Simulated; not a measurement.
# NbTeO: from a guess to a relaxed structure, part 2 of 4

Aim: relax a trial structure of NbTeO and see where it ends, then test the end with a random kick.

DFT PBE+D3(BJ), scalar-relativistic, plane waves, PAW. The steps go on from the part before.

**4. Final relaxation**

The end of the coarse run is made exact in the group found at a tolerance of 0.06 Å and reduced to its primitive cell.

File input.yaml:

```yaml
crystal:
  lattice:
    - [3.3068135521, 0.0, 0.0]
    - [-1.6534067761, 2.8637845417, 0.0]
    - [0.0, 0.0, 5.8401987355]
  atoms:
    - { symbol: Nb, position: [0.6666666667, 0.3333333333, 0.1802590346] }
    - { symbol: Te, position: [0.3333333333, 0.6666666667, 0.5331815452] }
    - { symbol: O, position: [0.0, 0.0, 0.0287126401] }
basis:
  ecutwfc: 420
kpoints:
  mp_grid: { grid: [18, 18, 8] }
hamiltonian:
  xc: pbe
  dispersion: d3bj
scf:
  occupations: { method: gaussian, width: 0.1 }
output:
  forces: true
  stress: true
  eigenvalues: true
relax:
  adjacent_minimum: "off"
  f_tol: 0.01
  max_steps: 80
  cell: { stress_tol: 0.05 }
```

On the command line:

```sh
$ dft run input.yaml --threads 1 --pin off --max-ram 2560MiB --backend cpu --events-out ev --progress --plain --runs-dir out
```

What it wrote:

```text
Warning: RAYON_NUM_THREADS=1 ignored (pool sized by the plan → 1); use --threads N
Engine: dft, aarch64-unknown-linux-gnu
Pseudopotentials: kind: paw
Pseudopotential: Nb, paw, valence charge 13, recommended cutoff 420 eV (normal), Nb.paw
Pseudopotential: Te, paw, valence charge 16, recommended cutoff 420 eV (normal), Te.paw
Pseudopotential: O, paw, valence charge 6, recommended cutoff 420 eV (normal), O.paw
Functional definition: PBE
  parameter kappa = 0.804
  parameter beta = 0.06672455060314922
  exchange = pbe_x(kappa = kappa, mu = beta*pi^2/3)
  correlation = pbe_c(beta = beta)
Crystal: 3 atoms, lattice volume = 55.307 Å³
Basis set: ecut = 420 eV, 1111 PW (Γ), exchange–correlation on 48×48×80 points (8 copies of the dense FFT grid, shifted against one another)
Bands: 22, of which v1, the nominal top of the filled ones, is band 18 counted from 1 (17 counted from 0)
Symmetry: 6 space group operations
Space group: P3m1 (ITA 156), of the structure as read, at distance tolerance 3.8e-5 Å
k-points: 266 of 2592 (time reversal used)
Non-local potential: Nb, projectors of the file, l = 0: 3, l = 1: 2, l = 2: 2, l = 3: 1
Non-local potential: Te, projectors of the file, l = 0: 2, l = 1: 2, l = 2: 2, l = 3: 2
Non-local potential: O, projectors of the file, l = 0: 2, l = 1: 2, l = 2: 1
PAW form: soft (Blöchl's): semilocal exchange-correlation on the pseudo side does not see the compensation charge
PAW one-centre angular grid: Nb, 590 points (default); XC on 64 Gauss nodes
PAW one-centre angular grid: Te, 590 points (default); XC on 64 Gauss nodes
PAW one-centre angular grid: O, 110 points (default); XC on 64 Gauss nodes
Initial density: superposition of atomic densities (neutral atoms: chi_scale 0, normalization atom), corrected by the library's trained network
Initial wavefunctions: pseudopotential atomic-orbital guess
Functional: x = pbe(κ = 0.804, μ = 0.2195149727645171), c = pbe(β = 0.06672455060314922)
SCF iter   1: F=—  HF=-12101.835946 eV  |F-HF|=—  |Δ(HF+E_count)|=         —  Δρ=6.99e-3  dr2=4.19e-2  ethr=1.77e-3  ⟨swp⟩=5.7  Hψ=28255  notcnv=0
preconditioner: auto → Kerker (q_TF=auto, 2.528 Å⁻¹)  [metal: Δε(μ)=0.008 eV  Ē_g=8.981 eV  σ=0.100 eV  W_gap=0.05  n_scr=22 (ndim 8)  ℏωp=20.6 eV  f_vac=0.008  D(μ)=3.63/eV (n_scr^D=36)]
SCF iter   2: F=—  HF=-12101.830168 eV  |F-HF|=—  |Δ(HF+E_count)|=   5.78e-3  Δρ=3.90e-3  dr2=1.71e-2  ethr=1.20e-4  ⟨swp⟩=1.0  Hψ=7985  notcnv=0
SCF iter   3: F=—  HF=-12101.827452 eV  |F-HF|=—  |Δ(HF+E_count)|=   2.72e-3  Δρ=8.13e-4  dr2=1.03e-3  ethr=4.88e-5  ⟨swp⟩=2.3  Hψ=7724  notcnv=0  defer=1
SCF iter   4: F=—  HF=-12101.827336 eV  |F-HF|=—  |Δ(HF+E_count)|=   1.15e-4  Δρ=3.21e-4  dr2=1.85e-4  ethr=2.95e-6  ⟨swp⟩=3.0  Hψ=10609  notcnv=0  defer=1
SCF iter   5: F=—  HF=-12101.827319 eV  |F-HF|=—  |Δ(HF+E_count)|=   1.68e-5  Δρ=1.57e-4  dr2=4.30e-5  ethr=5.30e-7  ⟨swp⟩=3.0  Hψ=10381  notcnv=0  defer=1
SCF iter   6: F=—  HF=-12101.827321 eV  |F-HF|=—  |Δ(HF+E_count)|=   1.03e-6  Δρ=4.32e-5  dr2=2.46e-6  ethr=1.23e-7  ⟨swp⟩=2.0  Hψ=7629  notcnv=0  defer=2
SCF iter   7: F=—  HF=-12101.827320 eV  |F-HF|=—  |Δ(HF+E_count)|=   1.37e-7  Δρ=1.11e-5  dr2=1.29e-7  ethr=7.02e-9  ⟨swp⟩=2.0  Hψ=7846  notcnv=0  defer=2
SCF iter   8: F=-12101.827320 eV  HF=-12101.827320 eV  |F-HF|=6.88e-10  |Δ(HF+E_count)|=   1.29e-8  Δρ=3.65e-6  dr2=8.59e-9  ethr=2.86e-10  ⟨swp⟩=5.9  Hψ=23273  notcnv=0
SCF 1 converged in 8 iterations: F = -12101.827320 eV  dr2 = 8.59e-9
relax step   1: F+E_penalty+E_count = -12101.82732040 eV  Δ(F+E_penalty+E_count) = +0.000e0 eV  max|allowed force component| = 9.684e-2 eV/Å  Δτ_max = 0.0000 Å  P = +0.223 GPa  Ω = 55.307 Å³  (8 SCF iters, dr2 threshold 1.00e-7 eV, accepted)
Crystal: 3 atoms, lattice volume = 55.790 Å³
Initial density: handed on by an earlier stage of this run
Initial wavefunctions: those handed on with the density
iter 1 solved again at ethr=8.36e-6 eV; its pass at ethr=3.10e-3 eV (dr2=2.93e-3 eV) is discarded
SCF iter   1: F=—  HF=-12101.828155 eV  |F-HF|=—  |Δ(HF+E_count)|=         —  Δρ=1.46e-3  dr2=3.05e-3  ethr=8.36e-6  ⟨swp⟩=2.4  Hψ=29232  notcnv=0
preconditioner: auto → LDOS  [metal: Δε(μ)=0.003 eV  Ē_g=8.998 eV  σ=0.100 eV  W_gap=0.02  n_scr=22 (ndim 8)  ℏωp=20.5 eV  f_vac=0.013  D(μ)=3.71/eV (n_scr^D=36)  β→1.0]
SCF iter   2: F=—  HF=-12101.827748 eV  |F-HF|=—  |Δ(HF+E_count)|=   4.07e-4  Δρ=1.05e-3  dr2=7.36e-4  ethr=8.36e-6  ⟨swp⟩=2.0  Hψ=10269  notcnv=0
SCF iter   3: F=—  HF=-12101.827584 eV  |F-HF|=—  |Δ(HF+E_count)|=   1.64e-4  Δρ=3.44e-4  dr2=1.52e-4  ethr=2.10e-6  ⟨swp⟩=2.0  Hψ=10266  notcnv=0
SCF iter   4: F=—  HF=-12101.827565 eV  |F-HF|=—  |Δ(HF+E_count)|=   1.89e-5  Δρ=1.43e-4  dr2=2.28e-5  ethr=4.34e-7  ⟨swp⟩=2.0  Hψ=9568  notcnv=0
SCF iter   5: F=—  HF=-12101.827562 eV  |F-HF|=—  |Δ(HF+E_count)|=   3.07e-6  Δρ=4.41e-5  dr2=1.68e-6  ethr=6.52e-8  ⟨swp⟩=2.0  Hψ=7099  notcnv=0
SCF iter   6: F=-12101.827562 eV  HF=-12101.827562 eV  |F-HF|=1.89e-8  |Δ(HF+E_count)|=   1.29e-7  Δρ=1.01e-5  dr2=5.60e-8  ethr=8.57e-10  ⟨swp⟩=7.0  Hψ=26534  notcnv=0
SCF 2 converged in 6 iterations: F = -12101.827562 eV  dr2 = 5.60e-8
relax step   2: F+E_penalty+E_count = -12101.82756189 eV  Δ(F+E_penalty+E_count) = -2.415e-4 eV  max|allowed force component| = 6.318e-2 eV/Å  Δτ_max = 0.0118 Å  P = -0.476 GPa  Ω = 55.790 Å³  energy of the carried Pulay correction = -7.096e-4 eV  (6 SCF iters, dr2 threshold 3.00e-7 eV, accepted)
Crystal: 3 atoms, lattice volume = 55.654 Å³
iter 1 solved again at ethr=1.64e-7 eV; its pass at ethr=3.10e-3 eV (dr2=5.75e-5 eV) is discarded
SCF iter   1: F=—  HF=-12101.828178 eV  |F-HF|=—  |Δ(HF+E_count)|=         —  Δρ=3.97e-4  dr2=5.22e-5  ethr=1.64e-7  ⟨swp⟩=2.5  Hψ=30231  notcnv=0
preconditioner: auto → LDOS  [metal: Δε(μ)=0.003 eV  Ē_g=9.014 eV  σ=0.100 eV  W_gap=0.02  n_scr=22 (ndim 8)  ℏωp=20.5 eV  f_vac=0.010  D(μ)=3.75/eV (n_scr^D=36)  β→1.0]
SCF iter   2: F=—  HF=-12101.828175 eV  |F-HF|=—  |Δ(HF+E_count)|=   2.63e-6  Δρ=1.29e-4  dr2=5.52e-6  ethr=1.49e-7  ⟨swp⟩=2.0  Hψ=9316  notcnv=0
SCF iter   3: F=—  HF=-12101.828175 eV  |F-HF|=—  |Δ(HF+E_count)|=   4.70e-7  Δρ=3.00e-5  dr2=5.76e-7  ethr=1.58e-8  ⟨swp⟩=2.0  Hψ=10535  notcnv=0
SCF iter   4: F=-12101.828174 eV  HF=-12101.828175 eV  |F-HF|=5.81e-8  |Δ(HF+E_count)|=   1.53e-8  Δρ=1.28e-5  dr2=1.07e-7  ethr=8.57e-10  ⟨swp⟩=6.1  Hψ=24683  notcnv=0
SCF 3 converged in 4 iterations: F = -12101.828174 eV  dr2 = 1.07e-7
relax step   3: F+E_penalty+E_count = -12101.82817449 eV  Δ(F+E_penalty+E_count) = -6.126e-4 eV  max|allowed force component| = 2.055e-2 eV/Å  Δτ_max = 0.0028 Å  P = -0.078 GPa  Ω = 55.654 Å³  energy of the carried Pulay correction = -5.107e-4 eV  (4 SCF iters, dr2 threshold 3.00e-7 eV, accepted)
Crystal: 3 atoms, lattice volume = 55.566 Å³
iter 1 solved again at ethr=7.81e-8 eV; its pass at ethr=3.10e-3 eV (dr2=2.73e-5 eV) is discarded
SCF iter   1: F=—  HF=-12101.828353 eV  |F-HF|=—  |Δ(HF+E_count)|=         —  Δρ=2.35e-4  dr2=2.44e-5  ethr=7.81e-8  ⟨swp⟩=3.3  Hψ=32890  notcnv=0
preconditioner: auto → Kerker (q_TF=auto, 2.526 Å⁻¹)  [metal: Δε(μ)=0.003 eV  Ē_g=9.023 eV  σ=0.100 eV  W_gap=0.02  n_scr=22 (ndim 8)  ℏωp=20.5 eV  f_vac=0.009  D(μ)=3.77/eV (n_scr^D=36)]
SCF iter   2: F=—  HF=-12101.828363 eV  |F-HF|=—  |Δ(HF+E_count)|=   9.35e-6  Δρ=1.26e-4  dr2=1.14e-5  ethr=6.99e-8  ⟨swp⟩=1.0  Hψ=5852  notcnv=0
SCF iter   3: F=—  HF=-12101.828361 eV  |F-HF|=—  |Δ(HF+E_count)|=   1.37e-6  Δρ=2.24e-5  dr2=1.18e-6  ethr=3.24e-8  ⟨swp⟩=2.2  Hψ=8578  notcnv=0
SCF iter   4: F=—  HF=-12101.828361 eV  |F-HF|=—  |Δ(HF+E_count)|=   1.33e-7  Δρ=7.05e-6  dr2=4.92e-8  ethr=3.36e-9  ⟨swp⟩=2.0  Hψ=6422  notcnv=0
iter 5 did not close the SCF: its close was put off for the readings that it lacked (scf_convergence_deferred on its scf_iter line)
SCF iter   5: F=-12101.828361 eV  HF=-12101.828361 eV  |F-HF|=8.22e-10  |Δ(HF+E_count)|=   4.70e-9  Δρ=2.07e-6  dr2=4.55e-9  ethr=1.41e-10  ⟨swp⟩=2.1  Hψ=7445  notcnv=0
SCF iter   6: F=-12101.828361 eV  HF=-12101.828361 eV  |F-HF|=3.27e-11  |Δ(HF+E_count)|=  7.31e-10  Δρ=7.00e-7  dr2=4.31e-10  ethr=1.30e-11  ⟨swp⟩=2.2  Hψ=20139  notcnv=0
SCF 4 converged in 6 iterations: F = -12101.828361 eV  dr2 = 4.31e-10
relax step   4: F+E_penalty+E_count = -12101.82836119 eV  Δ(F+E_penalty+E_count) = -1.867e-4 eV  max|allowed force component| = 3.386e-3 eV/Å  Δτ_max = 0.0024 Å  P = +0.010 GPa  Ω = 55.566 Å³  energy of the carried Pulay correction = -3.823e-4 eV  (6 SCF iters, dr2 threshold 2.64e-8 eV, accepted)
Initial wavefunctions: pseudopotential atomic-orbital guess (no wavefunctions were taken with the density)
iter 1 solved again at ethr=4.43e-8 eV; its pass at ethr=3.10e-3 eV (dr2=1.55e-5 eV) is discarded
SCF iter   1: F=—  HF=-12101.828647 eV  |F-HF|=—  |Δ(HF+E_count)|=         —  Δρ=1.21e-4  dr2=2.39e-7  ethr=4.43e-8  ⟨swp⟩=4.2  Hψ=48143  notcnv=0
SCF iter   2: F=—  HF=-12101.828720 eV  |F-HF|=—  |Δ(HF+E_count)|=   7.24e-5  Δρ=6.11e-5  dr2=5.75e-8  ethr=6.84e-10  ⟨swp⟩=2.1  Hψ=7510  notcnv=0
SCF iter   3: F=—  HF=-12101.828741 eV  |F-HF|=—  |Δ(HF+E_count)|=   2.08e-5  Δρ=3.71e-6  dr2=7.65e-10  ethr=1.64e-10  ⟨swp⟩=2.0  Hψ=7735  notcnv=0
SCF iter   4: F=—  HF=-12101.828741 eV  |F-HF|=—  |Δ(HF+E_count)|=   6.60e-8  Δρ=3.43e-7  dr2=9.20e-11  ethr=2.19e-12  ⟨swp⟩=2.0  Hψ=7538  notcnv=0
iter 5 did not close the SCF: its close was put off for the readings that it lacked (scf_convergence_deferred on its scf_iter line)
SCF iter   5: F=-12101.828741 eV  HF=-12101.828741 eV  |F-HF|=3.64e-12  |Δ(HF+E_count)|=  2.58e-10  Δρ=1.05e-7  dr2=1.85e-11  ethr=1.00e-12  ⟨swp⟩=1.0  Hψ=5852  notcnv=0
iter 6 did not close the SCF: its close was put off for the readings that it lacked (scf_convergence_deferred on its scf_iter line)
SCF iter   6: F=-12101.828741 eV  HF=-12101.828741 eV  |F-HF|=3.64e-12  |Δ(HF+E_count)|=    0.00e0  Δρ=3.33e-8  dr2=1.27e-12  ethr=1.00e-12  ⟨swp⟩=1.0  Hψ=5852  notcnv=0
iter 7 did not close the SCF: its close was put off for the readings that it lacked (scf_convergence_deferred on its scf_iter line)
SCF iter   7: F=-12101.828741 eV  HF=-12101.828741 eV  |F-HF|=1.82e-12  |Δ(HF+E_count)|=  5.46e-12  Δρ=7.84e-9  dr2=4.32e-14  ethr=1.00e-12  ⟨swp⟩=1.0  Hψ=5852  notcnv=0
iter 8 did not close the SCF: its close was put off for the readings that it lacked (scf_convergence_deferred on its scf_iter line)
SCF iter   8: F=-12101.828741 eV  HF=-12101.828741 eV  |F-HF|=3.64e-12  |Δ(HF+E_count)|=  1.82e-12  Δρ=2.56e-9  dr2=5.29e-15  ethr=1.00e-12  ⟨swp⟩=1.0  Hψ=5852  notcnv=0
SCF iter   9: F=-12101.828741 eV  HF=-12101.828741 eV  |F-HF|=1.82e-12  |Δ(HF+E_count)|=  1.82e-12  Δρ=6.34e-10  dr2=6.12e-16  ethr=1.00e-12  ⟨swp⟩=3.0  Hψ=17597  notcnv=0
SCF 5 converged in 9 iterations: F = -12101.828741 eV  dr2 = 6.12e-16
relax step   5: F+E_penalty+E_count = -12101.82874072 eV  Δ(F+E_penalty+E_count) = -3.795e-4 eV  max|allowed force component| = 3.396e-3 eV/Å  Δτ_max = 0.0000 Å  P = +0.021 GPa  Ω = 55.566 Å³  stress off target by 4.03e-2 GPa  SCF on the basis re-selected at this cell (its energy is not comparable with the rows above)  (9 SCF iters)
basis re-selected at this cell: Δ(F+E_penalty+E_count) = -3.795e-4 eV, ΔP = +0.011 GPa vs the last step (what re-selecting the basis moved, of the pressure what is left beyond the Pulay correction that the steps carried, after the strain that the cell walked since its last selection, with what the two solves' SCF thresholds leave and, on support functions, any second-order correction that the steps lacked; it is no measure of the basis error at this ecutwfc). This SCF's stress stands 4.03e-2 GPa from its target on what of the cell is left free (relax.cell.stress_tol is 5.00e-2 GPa) and its largest allowed force component is 3.40e-3 eV/Å (relax.f_tol is 1.00e-2 eV/Å): within both
SCF converged after 9 iterations
Free energy (F): -12101.828741 eV
Harris-Foulkes:  -12101.828741 eV  (|F-HF|=1.82e-12)
Internal energy: -12101.809879 eV  (E = F + TS)
E sigma→0 (E₀):  -12101.819310 eV
Entropy (-TS):   -0.018862 eV (-6.287 meV/atom)
Fermi energy:    13.069394 eV
--- Per-component energies (eV) ---
  E_band       = -334.896689
  E_kinetic    = 750.351165
  E_local      = -2416.958704  (includes V_loc(G=0)·N_el)
  E_nonlocal   = -142.932673
  E_hartree    = 1204.369267
  E_xc         = -373.965727
  E_vxc        = -411.757825  (∫ρ·V_xc dr)
  E_paw        = -7893.313746  (= ΣΔE_a)
  E_vpaw       = -522.339411  (= ΣTr[D̂ρ^β])
  E_aug_tail   = 0.002227  (compensation charges beyond the density's cutoff)
  E_ewald      = -3228.146520
  E_disp       = -1.215167  (pairwise vdW)
  E_smearing   = -0.018862  (= −TS)
  E_closure    = 0.000000  (closes the sum)
  Σ components = -12101.828741   (vs F -12101.828741, Δ=0.00e0)
--- Forces (eV/Å), atoms counted from 1 ---
  atom   1  Nb     0.00000000     0.00000000     0.00198426
  atom   2  Te    -0.00000000     0.00000000    -0.00339606
  atom   3  O      0.00000000     0.00000000     0.00141179
  max |Σ_I F_I| component: 2.17e-8 eV/Å
--- Stress (GPa, compression-positive) ---
        0.040318      -0.000000      -0.000000
       -0.000000       0.040318      -0.000000
        0.000000      -0.000000      -0.017885
  P = ⅓ Tr σ = 0.0209 GPa (0.209 kbar)
--- Band table (eV; the first three rows and the last of 266) ---
  k-point 0: bands = ["-42.9112", "-24.1880", "-24.1880", "-24.1083", "-24.1083", "-24.1042", "-19.0483", "-18.8322", "-18.8322", "-6.5769", "-0.3788", "6.2496", "6.8541", "6.8541", "10.0966", "13.2419", "13.2419", "13.4769", "14.3551", "14.3551", "15.7644", "17.4838"]
  k-point 1: bands = ["-42.9112", "-24.1880", "-24.1880", "-24.1083", "-24.1083", "-24.1042", "-19.0484", "-18.8322", "-18.8322", "-6.5749", "-0.3879", "6.3377", "6.8552", "6.8552", "9.8479", "13.2384", "13.2384", "13.5961", "14.3367", "14.3367", "15.9872", "17.5206"]
  k-point 2: bands = ["-42.9112", "-24.1880", "-24.1880", "-24.1083", "-24.1083", "-24.1042", "-19.0486", "-18.8322", "-18.8322", "-6.5702", "-0.4095", "6.5867", "6.8576", "6.8576", "9.2789", "13.2300", "13.2300", "13.7919", "14.2937", "14.2937", "16.6251", "17.6089"]
  k-point 265: bands = ["-42.8646", "-24.1675", "-24.1647", "-24.1216", "-24.1212", "-24.0805", "-19.2295", "-19.0999", "-18.9309", "-6.1765", "2.3918", "7.0620", "7.1190", "7.6776", "8.3651", "9.2259", "9.7818", "13.4711", "13.5486", "13.6687", "16.2729", "17.5540"]
--- Relaxed structure (4 steps of the walk, 4 accepted, 1 SCFs on fresh bases) ---
  F+E_penalty+E_count = -12101.82874072 eV   max|allowed force component| = 3.396e-3 eV/Å   (the final SCF, on the basis selected at the relaxed cell)
  cell:  # Å, volume = 55.5664 Å³
    - [3.3191279537019027, 2.8975005886713388e-11, 1.1971370520680762e-19]
    - [-1.6595639768760444, 2.8744491263024203, -5.985685260430742e-20]
    - [2.114276534661294e-19, 6.888410262889242e-33, 5.824163252307809]
  atoms:
    - { symbol: Nb, position: [0.6666666666666666, 0.3333333333333333, 0.1783190069238311] }
    - { symbol: Te, position: [0.3333333333333333, 0.6666666666666666, 0.5326130851725639] }
    - { symbol: O, position: [1.6395281159650279e-19, -1.6521382185476844e-30, 0.031221127803605] }
```

It took 2.1 min on 1 thread of Arm Neoverse V2, shared host; peak memory 0.6 GiB.

Relaxation path:

| step | energy from step 1 (eV/cell) | largest force component (eV/Å) | pressure (GPa) | volume (Å³) |
| --- | --- | --- | --- | --- |
| 1 | 0.0000 | 0.0968 | 0.22 | 55.31 |
| 2 | -0.0002 | 0.0632 | -0.48 | 55.79 |
| 3 | -0.0009 | 0.0205 | -0.08 | 55.65 |
| 4 | -0.0010 | 0.0034 | 0.01 | 55.57 |
| 5 | -0.0014 | 0.0034 | 0.02 | 55.57 |

Step 1 is the start. Step 5 repeats the geometry before it on a plane-wave basis chosen anew for that cell, so its energy need not be comparable with the rows above.

|  | before | after | change |
| --- | --- | --- | --- |
| a (Å) | 3.307 | 3.319 | +0.4 % |
| b (Å) | 3.307 | 3.319 | +0.4 % |
| c (Å) | 5.840 | 5.824 | -0.3 % |
| volume (Å³/atom) | 18.44 | 18.52 | +0.5 % |
| shortest distance (Å) | 2.104 | 2.099 | -0.3 % |
| space group (0.01 Å) | P3m1 | P3m1 | same |

Forces and stress were held to the start's 6 operations: a distortion of lower symmetry was not tested.

**5. Changing settings: xc_grid 2, occupations.method methfessel_paxton, occupations.width 0.2, scf.algorithm direct_min**

File input.yaml:

```yaml
crystal:
  lattice:
    - [3.3191279537, 0.0, 0.0]
    - [-1.6595639769, 2.8744491263, 0.0]
    - [0.0, 0.0, 5.8241632523]
  atoms:
    - { symbol: Nb, position: [0.6666666667, 0.3333333333, 0.1783190069] }
    - { symbol: Te, position: [0.3333333333, 0.6666666667, 0.5326130852] }
    - { symbol: O, position: [0.0, 0.0, 0.0312211278] }
basis:
  ecutwfc: 420
  xc_grid: 2
kpoints:
  mp_grid: { grid: [18, 18, 8] }
hamiltonian:
  xc: pbe
  dispersion: d3bj
scf:
  occupations: { method: methfessel_paxton, width: 0.2 }
  algorithm: direct_min
output:
  forces: true
  eigenvalues: true
  stress: true
```

On the command line:

```sh
$ dft run input.yaml --threads 1 --pin off --max-ram 2560MiB --backend cpu --events-out ev --progress --plain --runs-dir out
```

What it wrote (excerpt; [...] marks lines left out):

```text
Warning: RAYON_NUM_THREADS=1 ignored (pool sized by the plan → 1); use --threads N
[...]
[... 5 set-up lines as earlier in the session ...]
[...]
Crystal: 3 atoms, lattice volume = 55.566 Å³
[...]
Fermi energy:    13.068890 eV
[...]
--- Forces (eV/Å), atoms counted from 1 ---
  atom   1  Nb    -0.00000000     0.00000000    -0.00878785
  atom   2  Te    -0.00000000    -0.00000000    -0.00069620
  atom   3  O     -0.00000000     0.00000000     0.00952275
[...]
--- Stress (GPa, compression-positive) ---
        0.028164       0.000000       0.000000
        0.000000       0.028164      -0.000000
        0.000000      -0.000000      -0.025838
  P = ⅓ Tr σ = 0.0102 GPa (0.102 kbar)
--- Band table (eV; the first three rows and the last of 266) ---
[... band rows left out ...]
[...]
```

Run time: 89 s. Hardware: 1 thread of Arm Neoverse V2, shared host; peak memory 0.96 GiB.

| run | ending | energy change | pressure (GPa) | gap (eV) | force (eV/Å) | cycles | time |
| --- | --- | --- | --- | --- | --- | --- | --- |
| step 4 | converged | 0 | 0.0 | 0.00 | 0.00 | - | 2.1 min |
| variant | converged | -0.1 meV/atom (σ→0) | 0.0 | 0.00 | 0.01 | 11 | 89 s |

Changing the smearing and solver hardly moves the energy: -0.1 meV/atom.

**6. Reference for the kick test**

File input.yaml:

```yaml
crystal:
  lattice:
    - [3.3191279537, 0.0, 0.0]
    - [-1.6595639769, 2.8744491263, 0.0]
    - [0.0, 0.0, 11.6483265046]
  atoms:
    - { symbol: Nb, position: [0.6666666667, 0.3333333333, 0.0891595035] }
    - { symbol: Nb, position: [0.6666666667, 0.3333333333, 0.5891595035] }
    - { symbol: Te, position: [0.3333333333, 0.6666666667, 0.2663065426] }
    - { symbol: Te, position: [0.3333333333, 0.6666666667, 0.7663065426] }
    - { symbol: O, position: [0.0, 1.0, 0.0156105639] }
    - { symbol: O, position: [0.0, 0.0, 0.5156105639] }
basis:
  ecutwfc: 420
kpoints:
  mp_grid: { grid: [6, 6, 2] }
hamiltonian:
  xc: pbe
  dispersion: d3bj
scf:
  occupations: { method: gaussian, width: 0.2 }
  lower_state_search: "off"
output:
  forces: true
  stress: true
  eigenvalues: true
```

On the command line:

```sh
$ dft run input.yaml --threads 1 --pin off --max-ram 2560MiB --backend cpu --events-out ev --progress --plain --runs-dir out
```

What it wrote (excerpt; [...] marks lines left out):

```text
[...]
SCF converged after 8 iterations
Free energy (F): -24203.681146 eV
[...]
E sigma→0 (E₀):  -24203.616051 eV
Entropy (-TS):   -0.130190 eV (-21.698 meV/atom)
Fermi energy:    13.082035 eV
[...]
--- Forces (eV/Å), atoms counted from 1 ---
  atom   1  Nb    -0.00000000     0.00000000     0.07513873
  atom   2  Nb    -0.00000000     0.00000000     0.07513873
  atom   3  Te    -0.00000000    -0.00000000    -0.05381173
  atom   4  Te    -0.00000000    -0.00000000    -0.05381173
  atom   5  O     -0.00000000     0.00000000    -0.02128995
  atom   6  O     -0.00000000     0.00000000    -0.02128995
[...]
--- Stress (GPa, compression-positive) ---
        0.407126       0.000000       0.000000
        0.000000       0.407126      -0.000000
        0.000000      -0.000000      -0.278101
  P = ⅓ Tr σ = 0.1787 GPa (1.787 kbar)
--- Band table (eV; the first three rows and the last of 14) ---
[...]
```

It took 4.2 s on 1 thread of Arm Neoverse V2, shared host; peak memory 0.35 GiB.

The cell holds 6 atoms, 2 times the relaxed one.

(Part 2 of 4 ends here.)
